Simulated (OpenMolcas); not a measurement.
# GeH2Cl2 (dichlorogermane), step by step

Wanted: a single-point energy (HF/ANO-RCC-MB), then a single-point energy (CASSCF(2,2)/ANO-RCC-VDZP), then the energy along one coordinate (CASPT2(2,2)/ANO-RCC-VDZP), then the energy along one coordinate (SC-NEVPT2(2,2)/ANO-RCC-VDZP), then the energy along one coordinate (MC-PDFT[tPBE](2,2)/ANO-RCC-VDZP) of GeH2Cl2 (dichlorogermane). 

The calculation is run with OpenMolcas 26.06.

### 1 Starting point

The species is GeH2Cl2 (5 atoms), meant as a singlet with charge 0. SMILES: `[Cl][GeH2][Cl]`. The shape is that of a PBE0-D4/def2-TZVP optimisation.

Bond lengths: Cl1–Ge2 2.140 Å, Ge2–Cl3 2.140 Å, Ge2–H4 1.528 Å, Ge2–H5 1.528 Å. Angles: Cl1–Ge2–Cl3 108.2°, Cl1–Ge2–H4 108.2°, Cl1–Ge2–H5 108.2°, Cl3–Ge2–H4 108.2°, Cl3–Ge2–H5 108.2°, H4–Ge2–H5 115.8°.

### 2 A single-point energy at HF/ANO-RCC-MB (DKH2) (run 1)

File input.xyz:

```xyz
5

Cl    -1.771500    -0.157700     0.977200
Ge     0.027400     0.080300    -0.156400
Cl     1.579400    -1.030200     0.811000
H     -0.198900    -0.525000    -1.541400
H      0.413600     1.558900    -0.131900
```

File step1.input:

```
* Cl2GeH2 Hartree-Fock
>>> EXPORT MOLCAS_PRINT=2

&GATEWAY
  Coord=input.xyz
  Basis=ANO-RCC-MB
  Group=NoSym

&SEWARD

&SCF
  PrOrbitals=0

&LOCALISATION
  Occupied
  Freeze
  Pipek-Mezey

&LOCALISATION
  FileOrb=$Project.LocOrb
  Virtual
  Pipek-Mezey
```

Launch:

```console
export MOLCAS_MEM=1860
pymolcas step1.input > step1.log
```

What it wrote (excerpt; [...] marks lines left out):

```text
--- Start Module: gateway ---
[...]
--- Stop Module: gateway /rc=_RC_ALL_IS_WELL_ ---
[...]
      Basis functions           38
[...]
       Convergence after   8 Iterations
[...]
::    Total SCF energy                              -3019.9716204483
[...]
      Total spin, S                                     0.0000000000
[...]
      Total electronic charge=   68.000000
      Total            charge=   -0.000000
[...]
      Dipole Moment (debye):
      Origin of the operator (angstrom)=   -0.0307   -0.2369    0.3378
                   X=  2.8601E-01               Y=  1.5621E+00               Z= -2.4338E+00           Total=  2.9061E+00
      Quadrupole Moment (debye*angstrom):
[...]
--- Start Module: localisation ---
[...]
--- Stop Module: localisation /rc=_RC_ALL_IS_WELL_ ---
--- Start Module: localisation ---
[...]
--- Stop Module: localisation /rc=_RC_ALL_IS_WELL_ ---
[...]
```

Wall time 4.2 s (1 thread of Arm Neoverse V1, shared host); peak memory 0.42 GiB.

### 3 A single-point energy at CASSCF(2,2)/ANO-RCC-VDZP (DKH2, RICD fitting) (run 2)

input.xyz is that of step 2.

File step2.input:

```
&gateway
 coord
 input.xyz
 basis
 ANO-RCC-MB
 group
 NoSym

&seward

&rasscf
 fileorb
 $CurrDir/step1.LocOrb
 alter
 2
 1 30 34
 1 35 36
 spin
 1
 nactel
 2 0 0
 inactive
 33
 ras2
 2
 orblisting
 Nothing
>>> COPY $Project.RunFile RUNFIL1
>>> COPY $Project.RasOrb INPORB

&gateway
 coord
 input.xyz
 basis
 ANO-RCC-VDZP
 group
 NoSym
 ricd

&seward
>>> COPY $Project.RunFile RUNFIL2

&expbas

&rasscf
 fileorb
 $Project.ExpOrb
 spin
 1
 nactel
 2 0 0
 inactive
 33
 ras2
 2
 orblisting
 Nothing
```

Launch:

```console
export MOLCAS_MEM=1860
pymolcas step2.input > step2.log
```

What it wrote (excerpt; [...] marks lines left out):

```text
--- Start Module: gateway ---
[...]
      Basis functions           38
[...]
      Number of active orbitals                  2
[...]
      Spin quantum number                      0.0
[...]
      Active orbitals                            2
[...]
      Number of CSFs                             3
[...]
      Number of root(s) required                 1
[...]
      Convergence after 10 iterations
[...]
      printout of CI-coefficients larger than  0.05 for root  1
      energy=   -3019.980667
      conf/sym  11     Coeff  Weight
             1  20   0.99454 0.98912
             3  02  -0.10433 0.01088
      Natural orbitals and occupation numbers for root  1
      sym 1:   1.978230   0.021770
      ************************************************************************************************************************
      *                                                    Final results                                                     *
[...]
::    RASSCF root number  1 Total energy:  -3019.98066718
[...]
      Basis functions           73
[...]
      Convergence after 26 iterations
[...]
::    RASSCF root number  1 Total energy:  -3020.12607902
[...]
      Total electronic charge=   68.000000
      Total            charge=   -0.000000
[...]
```

Run time: 14 s. Hardware: 1 thread of Arm Neoverse V1, shared host; peak memory 0.42 GiB.

### 4 The energy along one coordinate at CASPT2(2,2)/ANO-RCC-VDZP (DKH2, RICD fitting, ipea shift 0.25 Eh, pt2 variant SS) (run 3)

File step3.input:

```
* Cl2GeH2 CASPT2
>>> COPY $CurrDir/step2.RasOrb $Project.RasOrb
>>> ForEach K in (1, 2, 3, 4, 5, 6, 7, 8, 9)

&GATEWAY
  Coord=$CurrDir/point$K.xyz
  Basis=ANO-RCC-VDZP
  Group=NoSym
  RICD

&SEWARD

&RASSCF
  FileOrb=$Project.RasOrb
  Spin=1
  Nactel=2 0 0
  Inactive=33
  Ras2=2
  OrbListing=Nothing

&CASPT2
  Imaginary=0.2
  Frozen=19
>>> EndDo
```

Launch:

```console
export MOLCAS_MEM=1860
pymolcas step3.input > step3.log
```

What it wrote:

```text
--- Start Module: gateway ---

                                              &GATEWAY

                       available to each process: 1.9 GB of memory, 1 thread

++    Symmetry information:
      ---------------------

                    Character Table for C1

                             E
                    a        1  x, y, xy, Rz, z, xz, Ry, yz, Rx, I
--

++    Basis set information:
      ----------------------

      Basis set label: CL.ANO-RCC...4S3P1D.

      Electronic valence basis set:
      ------------------
      Associated Effective Charge  17.000000 au
      Associated Actual Charge     17.000000 au
      Nuclear Model: Point charge

      Shell  nPrim  nBasis  Cartesian Spherical Contaminant
         s      17       4        X
         p      12       3        X
         d       5       1                 X

      Basis set label: GE.ANO-RCC...5S4P2D.

      Electronic valence basis set:
      ------------------
      Associated Effective Charge  32.000000 au
      Associated Actual Charge     32.000000 au
      Nuclear Model: Point charge

      Shell  nPrim  nBasis  Cartesian Spherical Contaminant
         s      20       5        X
         p      17       4        X
         d      11       2                 X

      Basis set label: CL.ANO-RCC...4S3P1D.

      Electronic valence basis set:
      ------------------
      Associated Effective Charge  17.000000 au
      Associated Actual Charge     17.000000 au
      Nuclear Model: Point charge

      Shell  nPrim  nBasis  Cartesian Spherical Contaminant
         s      17       4        X
         p      12       3        X
         d       5       1                 X

      Basis set label: H.ANO-RCC...2S1P.

      Electronic valence basis set:
      ------------------
      Associated Effective Charge   1.000000 au
      Associated Actual Charge      1.000000 au
      Nuclear Model: Point charge

      Shell  nPrim  nBasis  Cartesian Spherical Contaminant
         s       8       2        X
         p       4       1        X
--

++    Molecular structure info:
      -------------------------

                    ************************************************
                    **** Cartesian Coordinates / bohr, angstrom ****
                    ************************************************

     Center  Label                x              y              z                     x              y              z
        1      CL1             -3.008331      -0.253117       1.632814             -1.591940      -0.133944       0.864048
        2      GE2              0.051778       0.151745      -0.295553              0.027400       0.080300      -0.156400
        3      CL3              2.984633      -1.946796       1.532568              1.579400      -1.030200       0.811000
        4      H4              -0.375867      -0.992106      -2.912824             -0.198900      -0.525000      -1.541400
        5      H5               0.781591       2.945894      -0.249255              0.413600       1.558900      -0.131900

                    ***************************************
                    *    InterNuclear Distances / bohr    *
                    ***************************************

               1 CL1           2 GE2           3 CL3           4 H4            5 H5
    1 CL1      0.000000
    2 GE2      3.639613        0.000000
    3 CL3      6.228500        4.043209        0.000000
    4 H4       5.304601        2.888145        5.653839        0.000000
    5 H5       5.304655        2.888259        5.653911        4.893072        0.000000

                    *******************************************
                    *    InterNuclear Distances / angstrom    *
                    *******************************************

               1 CL1           2 GE2           3 CL3           4 H4            5 H5
    1 CL1      0.000000
    2 GE2      1.926000        0.000000
    3 CL3      3.295980        2.139574        0.000000
    4 H4       2.807074        1.528341        2.991883        0.000000
    5 H5       2.807102        1.528401        2.991921        2.589302        0.000000

                    **************************************
                    *    Valence Bond Angles / degree    *
                    **************************************
                          Atom centers                 Phi
                      4 H4       2 GE2      5 H5       115.79
--

            Nuclear Potential Energy            365.19921597 au

--- Stop Module: gateway /rc=_RC_ALL_IS_WELL_ ---
--- Module gateway spent 2 seconds ---

--- Start Module: seward ---

                                              &SEWARD

                       available to each process: 1.9 GB of memory, 1 thread

[... 133 lines left out ...]
      Convergence after 18 iterations
[... 12 lines left out ...]
      conf/sym  11     Coeff  Weight
[... 14 lines left out ...]
      RASSCF energy for state  1                  -3020.10144254
[... 42 lines left out ...]
      Dipole Moment (debye):
[... 125 lines left out ...]
      Imaginary shift                            0.20
[... 49 lines left out ...]
      Total energy:           -3020.6478403135
[... 278 lines left out ...]
                                         RASSCF iterations: Energy and convergence statistics
[... 22 lines left out ...]
      energy=   -3020.126087
[... 11 lines left out ...]
++    Final optimization conditions:
[... 17 lines left out ...]
      Von Neumann Entropy (Root   1) =  0.07249
[... 112 lines left out ...]
 ###    WARNING: User changed nr of frozen orbitals.                         ###
[... 88 lines left out ...]
      Reference energy:       -3020.1260871560
[... 215 lines left out ...]
      Nuclear repulsion energy =  332.85586023
[... 90 lines left out ...]
      printout of CI-coefficients larger than  0.05 for root  1
[... 9 lines left out ...]
      *                                                    Final results                                                     *
[... 19 lines left out ...]
::    RASSCF root number  1 Total energy:  -3020.11931723
[... 101 lines left out ...]
      Spin density orbitals for root   1 are written to the SPDORB.1 file
[... 97 lines left out ...]
  FINAL CASPT2 RESULT:
[... 30 lines left out ...]
::    CASPT2 Root  1     Total energy:  -3020.66182816
[... 274 lines left out ...]
      Note: transformation to natural orbitals
[... 8 lines left out ...]
      Natural orbitals and occupation numbers for root  1
[... 20 lines left out ...]
      Final state energy(ies):
[... 103 lines left out ...]
      Natural orbitals for root   1 are written to the RASORB.1 file
[... 72 lines left out ...]
 Compute H0 matrices for state    1
[... 33 lines left out ...]
      Reference weight:           0.84796
[... 289 lines left out ...]
      Convergence after 13 iterations
[... 12 lines left out ...]
      conf/sym  11     Coeff  Weight
[... 14 lines left out ...]
      RASSCF energy for state  1                  -3020.05204079
[... 42 lines left out ...]
      Dipole Moment (debye):
[... 125 lines left out ...]
      Imaginary shift                            0.20
[... 48 lines left out ...]
      Total energy:           -3020.5895615146
[... 280 lines left out ...]
                                         RASSCF iterations: Energy and convergence statistics
[... 22 lines left out ...]
      energy=   -3020.021215
[... 11 lines left out ...]
++    Final optimization conditions:
[... 17 lines left out ...]
      Von Neumann Entropy (Root   1) =  0.72606
[... 112 lines left out ...]
 ###    WARNING: User changed nr of frozen orbitals.                         ###
[... 86 lines left out ...]
      Reference energy:       -3020.0212153220
[... 215 lines left out ...]
      Nuclear repulsion energy =  262.40901814
[... 90 lines left out ...]
      printout of CI-coefficients larger than  0.05 for root  1
[... 9 lines left out ...]
      *                                                    Final results                                                     *
[... 19 lines left out ...]
::    RASSCF root number  1 Total energy:  -3020.00954298
[... 101 lines left out ...]
      Spin density orbitals for root   1 are written to the SPDORB.1 file
[... 95 lines left out ...]
  FINAL CASPT2 RESULT:
[... 30 lines left out ...]
::    CASPT2 Root  1     Total energy:  -3020.53528375
[... 274 lines left out ...]
      Note: transformation to natural orbitals
[... 8 lines left out ...]
      Natural orbitals and occupation numbers for root  1
[... 20 lines left out ...]
      Final state energy(ies):
[... 102 lines left out ...]
      Natural orbitals for root   1 are written to the RASORB.1 file
[... 72 lines left out ...]
 Compute H0 matrices for state    1
[... 31 lines left out ...]
      Reference weight:           0.85305
[... 289 lines left out ...]
      Convergence after 19 iterations
[... 12 lines left out ...]
      conf/sym  11     Coeff  Weight
[... 14 lines left out ...]
      RASSCF energy for state  1                  -3020.00741578
[... 42 lines left out ...]
      Dipole Moment (debye):
[... 50 lines left out ...]
      NBO located      1.000 non-bonded electrons on atom GE2
      NBO located      1.000 non-bonded electrons on atom GE2
      NBO located      1.000 non-bonded electrons on atom GE2
      NBO located      1.000 non-bonded electrons on atom GE2
      NBO located      1.000 non-bonded electrons on atom GE2
      NBO located      1.000 non-bonded electrons on atom GE2
      NBO located      1.000 non-bonded electrons on atom GE2
      NBO located      1.010 non-bonded electrons on atom CL3
      NBO located      1.000 non-bonded electrons on atom CL3
      NBO located      1.000 non-bonded electrons on atom CL3
      NBO located      1.000 non-bonded electrons on atom CL3
      NBO located      1.000 non-bonded electrons on atom CL3
      NBO located      1.000 non-bonded electrons on atom CL3
      The remaining    8.659 electrons are to be considered as diffuse
--

--

      Average orbitals are written to the RASORB file
      Natural orbitals for root   1 are written to the RASORB.1 file
      Spin density orbitals for root   1 are written to the SPDORB.1 file

--- Stop Module: rasscf /rc=_RC_ALL_IS_WELL_ ---
--- Module rasscf spent 3 seconds ---

--- Start Module: caspt2 ---

                                              &CASPT2

                       available to each process: 1.9 GB of memory, 1 thread

 ###############################################################################
 ###    WARNING: User changed nr of frozen orbitals.                         ###
 ###############################################################################

++    Wave function specifications:
      -----------------------------

      Number of closed shell electrons          28
      Number of electrons in active shells       2
      Max number of holes in RAS1 space          0
      Max number of electrons in RAS3 space      0
      Number of inactive orbitals               14
      Number of active orbitals                  2
      Number of secondary orbitals              38
      Spin quantum number                      0.0
      State symmetry                             1
      Number of CSFs                             3
      Number of CASSCF root(s) available         1
      CASPT2 state passed to geometry opt.       1
      A file JOBMIX will be created
      This is a CASSCF or RASSCF reference function
--

++    Orbital specifications:
      -----------------------

      Symmetry species                           1
                                                 a
      Frozen orbitals                           19
      Inactive orbitals                         14
      Active orbitals                            2
      Secondary orbitals                        38
      Deleted orbitals                           0
      Number of basis functions                 73
--

++    CASPT2 specifications:
      ----------------------

      Type of calculation                        SS-CASPT2
      Fock operator                              state-specific
      IPEA shift                                 0.25
      Real shift                                 0.00
      Imaginary shift                            0.20
      The input orbitals will be transformed to quasi-canonical
--

--------------------------------------------------------------------------------
 Estimated memory requirements:
  POLY3 :                   250070
  RHS:                      417274
  SIGMA :                   405610
  PRPCTL:                        0
 Available workspace:    232488648

++ CASPT2 computation for group   1

********************************************************************************
 Multi-State initialization phase begins for group   1
--------------------------------------------------------------------------------
********************************************************************************
 Compute H0 matrices for state    1
--------------------------------------------------------------------------------
--------------------------------------------------------------------------------
 H0 matrices have been computed.

********************************************************************************
  CASPT2 EQUATION SOLUTION
--------------------------------------------------------------------------------

  Total nr of CASPT2 parameters:
   Before reduction:      205110
   After  reduction:      200184

 Variance of |WF0>:       2.2998744909

 The contributions to the second order correlation energy in atomic units.
-----------------------------------------------------------------------------------------------------------------------------
  IT.      VJTU        VJTI        ATVX        AIVX        VJAI        BVAT        BJAT        BJAI        TOTAL       RNORM
-----------------------------------------------------------------------------------------------------------------------------
   1     0.000000   -0.000000    0.000000   -0.010590   -0.020628   -0.000002   -0.047184   -0.442051   -0.520455    0.000451
   2     0.000000   -0.000000    0.000000   -0.010609   -0.020633   -0.000002   -0.047196   -0.442058   -0.520499    0.000029
   3     0.000000   -0.000000    0.000000   -0.010609   -0.020634   -0.000002   -0.047196   -0.442058   -0.520499    0.000002
-----------------------------------------------------------------------------------------------------------------------------

  FINAL CASPT2 RESULT:

      Reference energy:       -3020.0074157837
      E2 (Non-variational):      -0.5204989360
      Shift correction:          -0.0029133146
      E2 (Variational):          -0.5234122506
      Total energy:           -3020.5308280344
      Residual norm:              0.0000001155
      Reference weight:           0.85313

      Contributions to the CASPT2 correlation energy
      Active & Virtual Only:         -0.0000021380
      One Inactive Excited:          -0.0578048378
      Two Inactive Excited:          -0.4626919603

++ Denominators, etc.
--------------------------------------------------------------------------------------------------------------
 Report on small energy denominators, large coefficients, and large energy contributions.
CASE  SYMM ACTIVE-MIX  NON-ACTIVE INDICES          DENOMINATOR     RHS VALUE       COEFFICIENT     CONTRIBUTION
VJTU     1  Mu1.0001  In1.030                       0.28629420     -0.00000005      0.00001063     -0.00000000
VJTU     1  Mu1.0001  In1.031                       0.28616847     -0.00000000      0.00000000     -0.00000000
VJTU     1  Mu1.0001  In1.032                       0.25992511      0.00000009      0.00002347      0.00000000
[... 35 lines of this table left out ...]
BJAIM    1  Se1.055 In1.032 Se1.057 In1.033         2.33960979      0.07391712     -0.03140489     -0.00232136
--

   (Skipping property calculation,
    use PROP keyword to activate)
--

  Total CASPT2 energies:
::    CASPT2 Root  1     Total energy:  -3020.53082803

  A NEW JOBIPH FILE NAMED 'JOBMIX' IS PREPARED.
********************************************************************************
--- Stop Module: caspt2 /rc=_RC_ALL_IS_WELL_ ---

>>> END FOREACH

.##################.
.# Happy landing! #.
.##################.

    Timing: Wall=82.23 User=72.87 System=9.22
```

Run time: 83 s. Hardware: 1 thread of Arm Neoverse V1, shared host; peak memory 0.25 GiB.

The scan, from its lowest point:

| Ge2–Cl1 (Å) | energy (kJ/mol) |
| --- | --- |
| 1.926 | 58.7 |
| 2.140 | 0.0 |
| 2.354 | 22.0 |
| 2.674 | 101.4 |
| 3.102 | 211.7 |
| 3.637 | 308.5 |
| 4.279 | 354.2 |
| 5.135 | 364.7 |
| 6.419 | 365.9 |

(Part 1 of 3 ends here.)
